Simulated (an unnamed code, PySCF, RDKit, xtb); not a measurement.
# Solving C2FLi, step by step

Task: start from the formula C2FLi, draw up candidate structures, narrow them down in stages, and characterise the one that lies lowest at 200 K.

Plan: many cheap relaxations first (GFN2-xTB), then density-functional screening, relaxation at PBE0-D3(BJ)/def2-SVP, vibrations and a final energy. The numbers are computed, not measured.

3 further runs of the same task are left out: 3 set aside as unsound or not needed.

**1. Candidates**

A program enumerates the bonding patterns with one Lewis structure each (two rings at most, one unusual centre or charged pair), with their diastereomers. O–O, O–halogen and N–halogen bonds and N–N–N chains are not drawn. That gives 4 candidates.

```csv
label,SMILES,spin
c020,[Li][C]#CF,singlet
c120,F[C]1=[C+][Li-]1,singlet
c373,[Li][C](=[C])F,singlet
c403,[Li][C](=[C])F,triplet
```

Candidates are built by distance geometry, with a force field where one applies, in up to four conformers (letters a to d). 10 starts with atoms placed at random are added, to find patterns that the rules miss.

**2. First filter: tight binding**

All 15 starts are relaxed the same way. One of them, c223 (atoms placed at random), in full:

File start.xyz:

```xyz
4
c223
C      0.604890     0.108010    -1.611190
C     -1.028080     1.253400     0.137680
F     -0.476880    -0.249470    -0.179680
Li     0.042420     0.559600     1.842620
```

Started as:

```sh
$ xtb start.xyz --gfn 2 --opt
```

Standard output (excerpt; [...] marks lines left out):

```text
* xtb version 6.7.1
[...]
          :  # basis functions                  16          :
[...]
          :  # electrons                        16          :
[...]
          :  Hamiltonian                  GFN2-xTB          :
[...]
          :  net charge                          0          :
          :  unpaired electrons                  0          :
[...]
   *** convergence criteria satisfied after 80 iterations ***
[...]
   *** GEOMETRY OPTIMIZATION CONVERGED AFTER 48 ITERATIONS ***
[...]
   *** convergence criteria satisfied after 3 iterations ***
[...]
         ::                     SUMMARY                     ::
         :::::::::::::::::::::::::::::::::::::::::::::::::::::
         :: total energy              -9.187999291316 Eh    ::
         :: gradient norm              0.000929191604 Eh/a0 ::
         :: HOMO-LUMO gap              4.186379015129 eV    ::
         ::.................................................::
         :: SCC energy                -9.318975862398 Eh    ::
         :: -> isotropic ES            0.036342179297 Eh    ::
         :: -> anisotropic ES          0.007986630603 Eh    ::
         :: -> anisotropic XC         -0.004540015246 Eh    ::
         :: -> dispersion             -0.001234120804 Eh    ::
         :: repulsion energy           0.130976571082 Eh    ::
         :: add. restraining           0.000000000000 Eh    ::
         :: total charge               0.000000000000 e     ::
         :::::::::::::::::::::::::::::::::::::::::::::::::::::
[...]
         8        2.0000           -0.3605102              -9.8100 (HOMO)
         9                         -0.2066636              -5.6236 (LUMO)
[...]
     #   Z          covCN         q      C6AA      α(0)
     1   6          1.791     0.112    28.430     8.618
     2   6          1.748    -0.333    41.795    10.456
     3   9          0.784    -0.209    11.332     3.976
     4   3          0.792     0.430    42.527    20.672
[...]
     #   Z sym  total        # sym  WBO       # sym  WBO       # sym  WBO
 ---------------------------------------------------------------------------
     1   6      3.846 --     2      2.766     3      0.978     4      0.102
     2   6      3.714 --     1      2.766     4      0.796     3      0.152
     3   9      1.159 --     1      0.978     2      0.152
     4   3      0.928 --     2      0.796     1      0.102
 ---------------------------------------------------------------------------
[...]
molecular dipole:
                 x           y           z       tot (Debye)
 q only:       -0.354       1.386       1.721
   full:       -0.459       1.792       2.228       7.361
molecular quadrupole (traceless):
[...]
          | TOTAL ENERGY               -9.187999291316 Eh   |
          | GRADIENT NORM               0.000929191604 Eh/α |
          | HOMO-LUMO GAP               4.186379015129 eV   |
           -------------------------------------------------
[...]
```

**3. Distinct minima at GFN2-xTB**

15 of the 15 relaxations converged; 11 ended on a minimum already found. 4 distinct structures remain:

```csv
label,start,SMILES after,spin,energy (kcal/mol),note
c120a,drawn and random,[Li][C]#CF,singlet,0.0,bonds changed
c590,random,[C][C]1[Li][F]1 ‡,singlet,23.1,
c618,random,[F][Li]1[C][C]1 ‡,singlet,71.8,
c403a,drawn,[C][C][Li][F] ‡,triplet,72.7,bonds changed
```

‡ marks the bonded skeleton alone, with all bonds drawn single: no Lewis structure was assigned that passes a check against the bond lengths.

GFN2-xTB has no spin polarisation, so it can't rank spin states and is rough for open shells.

**4. Single points on the low minima**

A choice of the minima (the low ones first, few conformers of a pattern, up to a cap) and the lowest that fell apart get a single point at r2SCAN-D4/def2-SVP on the tight-binding geometry, and one at HF/STO-3G for comparison. The lowest singlets are also tried as triplets at the same geometry (label ending in t). The first, c120a:

File input.yaml:

```yaml
crystal:
  periodic: [false, false, false]
  atoms:
    - {symbol: C, position_ang: [-2.771645, 1.289482, 0.328902]}
    - {symbol: C, position_ang: [-2.180849, 2.166764, -0.250544]}
    - {symbol: F, position_ang: [-3.414695, 0.334540, 0.959436]}
    - {symbol: Li, position_ang: [-1.276336, 3.509677, -1.134768]}
basis:
  gaussian:
    orbitals: def2-SVP
hamiltonian:
  xc: {name: r2SCAN}
  dispersion: d4
output:
  orbitals: {seedname: orbitals}
scf:
  lower_state_search: off
```

Started as:

```sh
$ dft run input.yaml --threads 1 --pin off --max-ram 2610MiB --events-out events.jsonl --progress --plain --runs-dir runs
```

Standard output (excerpt; [...] marks lines left out):

```text
Warning: RAYON_NUM_THREADS=1 ignored (pool sized by the plan → 1); use --threads N
Functional definition: r2SCAN
  name "r2SCAN"
[...]
600 factors; their error is unknown
[...]
mean field -4986.20795341 eV, -183.2397625145 hartree, gradient 3.4e-6 eV, S^2 0.000000; 0 other end points of the search recorded, 0 dependent functions left out
reference -4986.20796302 eV, -183.2397628677 hartree; 12, 12 occupied and 39, 39 virtual orbitals, 600 factors
Total energy: -4986.21896480 eV, -183.2401671760 hartree
Checks for a lower state left out: stability, starts, cluster_reference, orbital_swaps, neighbouring_geometries, increment
```

It took 1.2 s on 1 thread of Arm Neoverse V2, shared host.

Relative energies in kcal/mol, each column from its lowest structure that stays in one piece:

```csv
label,SMILES,spin,GFN2-xTB,HF/STO-3G,r2SCAN-D4/def2-SVP
c120a,[Li][C]#CF,singlet,0.0,0.0,0.0
c590,[C][C]1[Li][F]1 ‡,singlet,23.1,46.5,37.9
c618,[F][Li]1[C][C]1 ‡,singlet,71.8,70.1,66.5
c403a,[C][C][Li][F] ‡,triplet,72.7,66.6,73.2
c120at,[Li][C]#CF,triplet,–,–,108.9
c618t,[F][Li]1[C][C]1 ‡,triplet,–,–,118.6
c590t,[C][C]1[Li][F]1 ‡,triplet,–,–,120.1
```

‡ marks the bonded skeleton alone, with all bonds drawn single: no Lewis structure was assigned that passes a check against the bond lengths.

**5. Relaxing the best candidates**

3 candidates are relaxed at PBE0-D3(BJ)/def2-SVP (chosen among the lowest in one piece). The first, c120a:

File input.yaml:

```yaml
basis:
  gaussian: {orbitals: def2-SVP}
crystal:
  periodic: [false, false, false]
  atoms:
    - {symbol: C, position_ang: [-2.771645, 1.289482, 0.328902]}
    - {symbol: C, position_ang: [-2.180849, 2.166764, -0.250544]}
    - {symbol: F, position_ang: [-3.414695, 0.334540, 0.959436]}
    - {symbol: Li, position_ang: [-1.276336, 3.509677, -1.134768]}
hamiltonian: {xc: {name: PBE0}, dispersion: d3bj}
scf: {lower_state_search: off}
relax: {f_tol: 0.003}
```

Started as:

```sh
$ dft run input.yaml --threads 1 --pin off --max-ram 2610MiB --events-out events.jsonl --progress --plain --runs-dir runs
```

Standard output (excerpt; [...] marks lines left out):

```text
Warning: RAYON_NUM_THREADS=1 ignored (pool sized by the plan → 1); use --threads N
[...]
Functional definition: PBE0
  name "PBE0"
[...]
612 factors; integrals over basis functions are off by at most 1.6e-4 eV
[...]
mean field -4983.13760954 eV, -183.1269294586 hartree, gradient 6.7e-6 eV, S^2 0.000000; 0 other end points of the search recorded, 0 dependent functions left out
[...]
reference -4983.13763297 eV, -183.1269303198 hartree; 12, 12 occupied and 39, 39 virtual orbitals, 612 factors
relax step   1: F+E_penalty+E_count = -4983.18311618 eV  Δ(F+E_penalty+E_count) = +0.000e0 eV  max|allowed force component| = 2.751e0 eV/Å  Δτ_max = 0.0000 Å  (13 SCF iters, accepted)
[...]
relax step   3: F+E_penalty+E_count = -4983.23471985 eV  Δ(F+E_penalty+E_count) = -2.629e-3 eV  max|allowed force component| = 1.338e-2 eV/Å  Δτ_max = 0.0056 Å  (19 SCF iters, accepted)
[...]
relax step   4: F+E_penalty+E_count = -4983.23472134 eV  Δ(F+E_penalty+E_count) = -1.491e-6 eV  max|allowed force component| = 1.176e-3 eV/Å  Δτ_max = 0.0001 Å  (9 SCF iters, accepted)
Total energy: -4983.23474461 eV, -183.1304991066 hartree
Atom 0 at    -2.784293     1.270683     0.341382 Å, force     0.000474     0.000598    -0.000865 eV/Å
Atom 1 at    -2.181347     2.165993    -0.249696 Å, force    -0.000485    -0.000712     0.001176 eV/Å
Atom 2 at    -3.414787     0.334431     0.959300 Å, force    -0.000110    -0.000091     0.000091 eV/Å
Atom 3 at    -1.263098     3.529357    -1.147960 Å, force     0.000120     0.000206    -0.000403 eV/Å
Dipole moment:     0.654910     0.972363    -0.640571 e Å
Checks for a lower state left out: stability, starts, cluster_reference, orbital_swaps, neighbouring_geometries, increment
```

Wall time 3.3 s (1 thread of Arm Neoverse V2, shared host).

Energy change by step (eV): 0.0000, -0.0490, -0.0516, -0.0516.

After the run. Bond lengths: C1–C2 1.231 Å, C1–F3 1.287 Å, C2–Li4 1.873 Å. Angles: C1–C2–Li4 180.0°, C2–C1–F3 180.0°.

**6. After refinement**

```csv
label,spin,r2SCAN-D4/def2-SVP (kcal/mol),"PBE0-D3(BJ)/def2-SVP, relaxed (kcal/mol)",time,note
c120a,singlet,0.0,0.0,3.3 s,
c618,singlet,66.5,0.0,32 s,same minimum as c120a
c590,singlet,37.9,0.0,16 s,same minimum as c120a
```

c120a: Bond lengths: C1–C2 1.231 Å, C1–F3 1.287 Å, C2–Li4 1.873 Å. Angles: C1–C2–Li4 180.0°, C2–C1–F3 180.0°.

c618: Bond lengths: C1–C2 1.231 Å, C2–F3 1.287 Å, C1–Li4 1.873 Å. Angles: C1–C2–F3 180.0°, C2–C1–Li4 180.0°.

c590: Bond lengths: C1–C2 1.231 Å, C2–F3 1.287 Å, C1–Li4 1.873 Å. Angles: C1–C2–F3 180.0°, C2–C1–Li4 179.9°.

**7. Harmonic analysis of the finalists**

The lowest few in one piece go on as finalists. Harmonic vibrations at PBE0-D3(BJ)/def2-SVP test each finalist and give the zero-point energy and the thermal terms. The first, c120a:

File input.yaml:

```yaml
crystal:
  periodic: [false, false, false]
  atoms:
    - {symbol: C, position_ang: [0.000000, 0.000000, -0.761915]}
    - {symbol: C, position_ang: [0.000000, 0.000000, 0.468734]}
    - {symbol: F, position_ang: [0.000000, 0.000000, -2.048738]}
    - {symbol: Li, position_ang: [0.000000, 0.000000, 2.341919]}
basis:
  gaussian:
    orbitals: def2-SVP
scf:
  lower_state_search: "off"
hamiltonian:
  xc: pbe0
  dispersion: d3bj
phonons: {}
```

Started as:

```sh
$ dft run input.yaml --threads 1 --pin off --max-ram 2610MiB --events-out events.jsonl --progress --plain --runs-dir runs
```

Standard output (excerpt; [...] marks lines left out):

```text
Warning: RAYON_NUM_THREADS=1 ignored (pool sized by the plan → 1); use --threads N
Functional definition: PBE0
  name "PBE0"
[...]
614 factors; integrals over basis functions are off by at most 2.0e-4 eV
[...]
mean field -4983.18935274 eV, -183.1288309861 hartree, gradient 8.2e-6 eV, S^2 0.000000; 0 other end points of the search recorded, 0 dependent functions left out
[...]
reference -4983.18937601 eV, -183.1288318413 hartree; 12, 12 occupied and 39, 39 virtual orbitals, 614 factors
[...]
614 factors; integrals over basis functions are off by at most 2.0e-4 eV
mean field -4983.18933540 eV, -183.1288303487 hartree, gradient 1.4e-6 eV, S^2 0.000000; 0 other end points of the search recorded, 0 dependent functions left out
[...]
reference -4983.18935867 eV, -183.1288312040 hartree; 12, 12 occupied and 39, 39 virtual orbitals, 614 factors
[...]
614 factors; integrals over basis functions are off by at most 2.0e-4 eV
[...]
614 factors; integrals over basis functions are off by at most 2.0e-4 eV
mean field -4983.18931240 eV, -183.1288295037 hartree, gradient 9.1e-7 eV, S^2 0.000000; 0 other end points of the search recorded, 0 dependent functions left out
[...]
reference -4983.18933567 eV, -183.1288303587 hartree; 12, 12 occupied and 39, 39 virtual orbitals, 614 factors
Total energy: -4983.23474480 eV, -183.1304991136 hartree
Atom 0 at     0.000000     0.000000    -0.761915 Å, force     0.000000     0.000000     0.001133 eV/Å
Atom 1 at     0.000000     0.000000     0.468734 Å, force    -0.000000    -0.000000    -0.001360 eV/Å
Atom 2 at     0.000000     0.000000    -2.048738 Å, force    -0.000000    -0.000000    -0.000177 eV/Å
Atom 3 at     0.000000     0.000000     2.341919 Å, force     0.000000    -0.000000     0.000405 eV/Å
Dipole moment:     0.000000    -0.000000     1.335936 e Å
Vibrations: 132.10 132.10 421.71 421.71 622.24 1140.34 2257.18 cm⁻¹, zero-point energy 0.317857 eV
Checks for a lower state left out: stability, starts, cluster_reference, orbital_swaps, neighbouring_geometries, increment
```

It took 18 s on 1 thread of Arm Neoverse V2, shared host.

**8. Zero-point energy and free-energy terms**

At 200 K and 1 atm, ideal gas, rigid rotor and harmonic oscillator:

```csv
label,SMILES,spin,point group,lowest mode (cm⁻¹),zero-point (kcal/mol),G − E (kcal/mol)
c120a,[Li][C]#CF,singlet,C∞v,132,7.3,-2.0
```

**9. Energies at the top level**

Each finalist gets a single point at CCSD(T)/def2-TZVPP.

c120a, CCSD(T)/def2-TZVPP:

Edit input.yaml of step 7 so:

```diff
@@ -8,9 +8,3 @@
 basis:
-  gaussian:
-    orbitals: def2-SVP
-scf:
-  lower_state_search: "off"
-hamiltonian:
-  xc: pbe0
-  dispersion: d3bj
-phonons: {}
+  gaussian: {orbitals: def2-TZVPP}
+correlation: {method: ccsd_t, frozen_orbitals: {F: 1, C: 1, Li: 0}}
```

Started as:

```sh
$ dft run input.yaml --threads 1 --pin off --max-ram 2610MiB --events-out events.jsonl --progress --plain --runs-dir runs
```

Standard output (excerpt; [...] marks lines left out):

```text
Warning: RAYON_NUM_THREADS=1 ignored (pool sized by the plan → 1); use --threads N
Functional definition: HF
  name "HF"
[...]
758 factors; integrals over basis functions are off by at most 1.1e-3 eV
[...]
mean field -4968.85461625 eV, -182.6020391366 hartree, gradient 2.3e-6 eV, S^2 0.000000; 0 other end points of the search recorded, 0 dependent functions left out
3 core orbitals not correlated: weight in the atoms' cores, before any rotation towards them, 1.000 or more for the frozen orbitals, at most 0.000 for the correlated occupied ones
reference -4968.85461625 eV, -182.6020391366 hartree; 9, 9 occupied and 100, 100 virtual orbitals, 758 factors
second order -15.89220631 eV of doubles, -0.00000000 eV of singles
cycle   1  -15.60725827 eV  change    2.8e-1 eV  update   9.6e-2
[...]
cycle  10  -16.10460660 eV  change   -1.8e-5 eV  update   1.2e-5
perturbative correction -0.69970657 eV, -0.0257137423 hartree
Total energy: -4985.65892943 eV, -183.2195862555 hartree
```

Run time: 4.8 s. Hardware: 1 thread of Arm Neoverse V2, shared host.

**10. Free energies and the winner**

Energies in kcal/mol from c120a; G adds the thermal terms to the CCSD(T)/def2-TZVPP energy. The columns left of the relaxed level are at the tight-binding geometries.

```csv
label,SMILES,spin,GFN2-xTB,HF/STO-3G,r2SCAN-D4/def2-SVP,PBE0-D3(BJ)/def2-SVP,HF/def2-TZVPP,MP2/def2-TZVPP,CCSD(T)/def2-TZVPP,G,share at equilibrium,T1
c120a,[Li][C]#CF,singlet,0.0,0.0,0.0,0.0,0.0,0.0,0.0,0.0,100.0 %,0.014
```

Lowest found: c120a, `[Li][C]#CF`, a singlet of point group C∞v. Bond lengths: C1–C2 1.231 Å, C1–F3 1.287 Å, C2–Li4 1.873 Å. Angles: C1–C2–Li4 180.0°, C2–C1–F3 180.0°.

```xyz
4

C     0.0000    0.0000   -0.7619
C     0.0000    0.0000    0.4687
F     0.0000    0.0000   -2.0487
Li    0.0000    0.0000    2.3419
```

**11. Density, orbitals and dipole (PBE0/def2-TZVPD)**

File input.yaml:

```yaml
crystal:
  periodic: [false, false, false]
  atoms:
    - symbol: C
      position_ang: [0.000000, 0.000000, -0.761915]
    - symbol: C
      position_ang: [0.000000, 0.000000, 0.468734]
    - symbol: F
      position_ang: [0.000000, 0.000000, -2.048738]
    - symbol: Li
      position_ang: [0.000000, 0.000000, 2.341919]
basis:
  gaussian: {orbitals: def2-TZVPD}
hamiltonian: {xc: pbe0}
output: {forces: true, orbitals: {seedname: orbitals}}
```

Started as:

```sh
$ dft run input.yaml --threads 1 --pin off --max-ram 2610MiB --events-out events.jsonl --progress --plain --runs-dir runs
```

Standard output (excerpt; [...] marks lines left out):

```text
Warning: RAYON_NUM_THREADS=1 ignored (pool sized by the plan → 1); use --threads N
Functional definition: PBE0
  name "PBE0"
[...]
710 factors; their error is unknown
[...]
mean field -4989.01013035 eV, -183.3427406179 hartree, gradient 4.6e-5 eV, S^2 0.000000; 0 other end points of the search recorded, 0 dependent functions left out
[...]
reference -4989.01018901 eV, -183.3427427735 hartree; 12, 12 occupied and 119, 119 virtual orbitals, 710 factors
Total energy: -4989.01018901 eV, -183.3427427735 hartree
Atom 0 at     0.000000     0.000000    -0.761915 Å, force     0.000000     0.000000     0.905471 eV/Å
Atom 1 at     0.000000     0.000000     0.468734 Å, force     0.000000     0.000000    -0.929374 eV/Å
Atom 2 at     0.000000     0.000000    -2.048738 Å, force    -0.000000    -0.000000     0.027818 eV/Å
Atom 3 at     0.000000     0.000000     2.341919 Å, force    -0.000000    -0.000000    -0.003916 eV/Å
Dipole moment:     0.000000    -0.000000     1.372302 e Å
```

It took 3 s on 1 thread of Arm Neoverse V2, shared host.

**12. Frequencies after a tight-binding relaxation (GFN2-xTB)**

File start.xyz:

```xyz
4
c120a
C      0.000000     0.000000    -0.761915
C      0.000000     0.000000     0.468734
F      0.000000     0.000000    -2.048738
Li     0.000000     0.000000     2.341919
```

Started as:

```sh
$ xtb start.xyz --gfn 2 --ohess tight
```

Standard output (excerpt; [...] marks lines left out):

```text
* xtb version 6.7.1
[...]
          :  # basis functions                  16          :
[...]
          :  # electrons                        16          :
[...]
          :  Hamiltonian                  GFN2-xTB          :
[...]
          :  net charge                          0          :
          :  unpaired electrons                  0          :
[...]
   *** convergence criteria satisfied after 12 iterations ***
[...]
   *** GEOMETRY OPTIMIZATION CONVERGED AFTER 5 ITERATIONS ***
[...]
   *** convergence criteria satisfied after 3 iterations ***
[...]
         ::                     SUMMARY                     ::
         :::::::::::::::::::::::::::::::::::::::::::::::::::::
         :: total energy              -9.187999966631 Eh    ::
         :: gradient norm              0.000076625460 Eh/a0 ::
         :: HOMO-LUMO gap              4.186889609025 eV    ::
         ::.................................................::
         :: SCC energy                -9.319203967948 Eh    ::
         :: -> isotropic ES            0.036342067924 Eh    ::
         :: -> anisotropic ES          0.007987175675 Eh    ::
         :: -> anisotropic XC         -0.004547014360 Eh    ::
         :: -> dispersion             -0.001234142843 Eh    ::
         :: repulsion energy           0.131204001317 Eh    ::
         :: add. restraining           0.000000000000 Eh    ::
         :: total charge               0.000000000000 e     ::
         :::::::::::::::::::::::::::::::::::::::::::::::::::::
[...]
         8        2.0000           -0.3605198              -9.8102 (HOMO)
         9                         -0.2066545              -5.6234 (LUMO)
[...]
     #   Z          covCN         q      C6AA      α(0)
     1   6          1.791     0.112    28.429     8.618
     2   6          1.748    -0.333    41.796    10.456
     3   9          0.784    -0.209    11.331     3.976
     4   3          0.792     0.430    42.527    20.672
[...]
molecular dipole:
                 x           y           z       tot (Debye)
 q only:        0.000       0.000       2.237
   full:        0.000       0.000       2.896       7.361
molecular quadrupole (traceless):
[...]
          | TOTAL ENERGY               -9.187999966631 Eh   |
          | TOTAL ENTHALPY             -9.171494437317 Eh   |
          | TOTAL FREE ENERGY          -9.201697013861 Eh   |
          | GRADIENT NORM               0.000076625062 Eh/α |
[...]
```

(Part 1 of 2 ends here.)
